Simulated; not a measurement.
# Al3Cl2: one candidate structure

Where does Al3Cl2 go from the start given, Mg3P2 type (Pn-3m, No. 224)?

Method: DFT PBE, scalar-relativistic, plane waves, PAW.

### 1 The structure to begin with

It takes space group Pn-3m (No. 224, cubic). The conventional cell has a = 6.058 Å, b = 6.058 Å, c = 6.058 Å, α = 90.00°, β = 90.00°, γ = 90.00°. Al (site symmetry -42m) has 4 Cl at 2.62 Å as nearest neighbours. Around Cl (site symmetry -3m) lie 6 Al at 2.62 Å.

Coordinates:

```cif
data_structure
_symmetry_space_group_name_H-M 'P 1'
_symmetry_Int_Tables_number 1
_cell_length_a 6.0581
_cell_length_b 6.0581
_cell_length_c 6.0581
_cell_angle_alpha 90.000
_cell_angle_beta 90.000
_cell_angle_gamma 90.000
_cell_volume 222.34
loop_
_atom_site_label
_atom_site_type_symbol
_atom_site_fract_x
_atom_site_fract_y
_atom_site_fract_z
_atom_site_occupancy
Al1 Al 0.00000 0.50000 0.50000 1
Al2 Al 0.00000 0.50000 0.00000 1
Al3 Al 0.50000 0.00000 0.50000 1
Al4 Al 0.00000 0.00000 0.50000 1
Al5 Al 0.50000 0.00000 0.00000 1
Al6 Al 0.50000 0.50000 0.00000 1
Cl1 Cl 0.25000 0.25000 0.25000 1
Cl2 Cl 0.25000 0.75000 0.75000 1
Cl3 Cl 0.75000 0.75000 0.25000 1
Cl4 Cl 0.75000 0.25000 0.75000 1
```

### 2 Probe: one point at the start

Input file input.yaml:

```yaml
crystal:
  lattice:
    - [6.0581362941, 0.0, 0.0]
    - [0.0, 6.0581362941, 0.0]
    - [0.0, 0.0, 6.0581362941]
  atoms:
    - { symbol: Al, position: [0.0, 0.5, 0.5] }
    - { symbol: Al, position: [0.0, 0.5, 0.0] }
    - { symbol: Al, position: [0.5, 0.0, 0.5] }
    - { symbol: Al, position: [0.0, 0.0, 0.5] }
    - { symbol: Al, position: [0.5, 0.0, 0.0] }
    - { symbol: Al, position: [0.5, 0.5, 0.0] }
    - { symbol: Cl, position: [0.25, 0.25, 0.25] }
    - { symbol: Cl, position: [0.25, 0.75, 0.75] }
    - { symbol: Cl, position: [0.75, 0.75, 0.25] }
    - { symbol: Cl, position: [0.75, 0.25, 0.75] }
basis:
  ecutwfc: 420
kpoints:
  mp_grid: { grid: [4, 4, 4] }
hamiltonian:
  xc: pbe
scf:
  occupations: { method: gaussian, width: 0.1 }
  lower_state_search: "off"
output:
  forces: true
  stress: true
  eigenvalues: true
```

On the command line:

```bash
> dft run input.yaml --threads 1 --pin off --max-ram 2560MiB --backend cpu --events-out ev --progress --plain --runs-dir out
```

The program printed, cut to the lines that bear on the results:

```text
Warning: RAYON_NUM_THREADS=1 ignored (pool sized by the plan → 1); use --threads N
[...]
Pseudopotentials: kind: paw
Pseudopotential: Al, paw, valence charge 3, recommended cutoff 420 eV (normal), Al.paw
Pseudopotential: Cl, paw, valence charge 7, recommended cutoff 420 eV (normal), Cl.paw
Functional definition: PBE
[...]
Crystal: 10 atoms, lattice volume = 222.340 Å³
Basis set: ecut = 420 eV, 4385 PW (Γ), exchange–correlation on 90×90×90 points (8 copies of the dense FFT grid, shifted against one another)
Bands: 33, of which v1, the nominal top of the filled ones, is band 23 counted from 1 (22 counted from 0)
Symmetry: 48 space group operations
Space group: Pn-3m (ITA 224), of the structure as read, at distance tolerance 6.1e-5 Å
[...]
Entropy (-TS):   -0.028749 eV (-2.875 meV/atom)
Fermi energy:    5.995944 eV
[...]
--- Forces (eV/Å), atoms counted from 1 ---
  atom   1  Al    -0.00000000     0.00000000    -0.00000000
  atom   2  Al     0.00000000    -0.00000000    -0.00000000
  atom   3  Al     0.00000000    -0.00000000     0.00000000
  atom   4  Al     0.00000000    -0.00000000     0.00000000
  atom   5  Al    -0.00000000     0.00000000     0.00000000
  atom   6  Al     0.00000000     0.00000000     0.00000000
  atom   7  Cl     0.00000000     0.00000000     0.00000000
  atom   8  Cl     0.00000000     0.00000000     0.00000000
[...]
--- Stress (GPa, compression-positive) ---
       10.746149       0.000000       0.000000
        0.000000      10.746149       0.000000
        0.000000       0.000000      10.746149
  P = ⅓ Tr σ = 10.7461 GPa (107.461 kbar)
--- Band table (eV; the first three rows and the last of 10) ---
[...]
```

Wall time 6.2 s (1 thread of Intel Xeon Platinum 8259CL at 2.50GHz (Skylake/Cascade Lake), shared host); peak memory 0.49 GiB.

From the probe: pressure 10.7 GPa, largest force 0.00 eV/Å, gap on this mesh none (metal). Stress or forces are large, so a loose relaxation on a coarse mesh comes first.

[end of part 1 of 3]
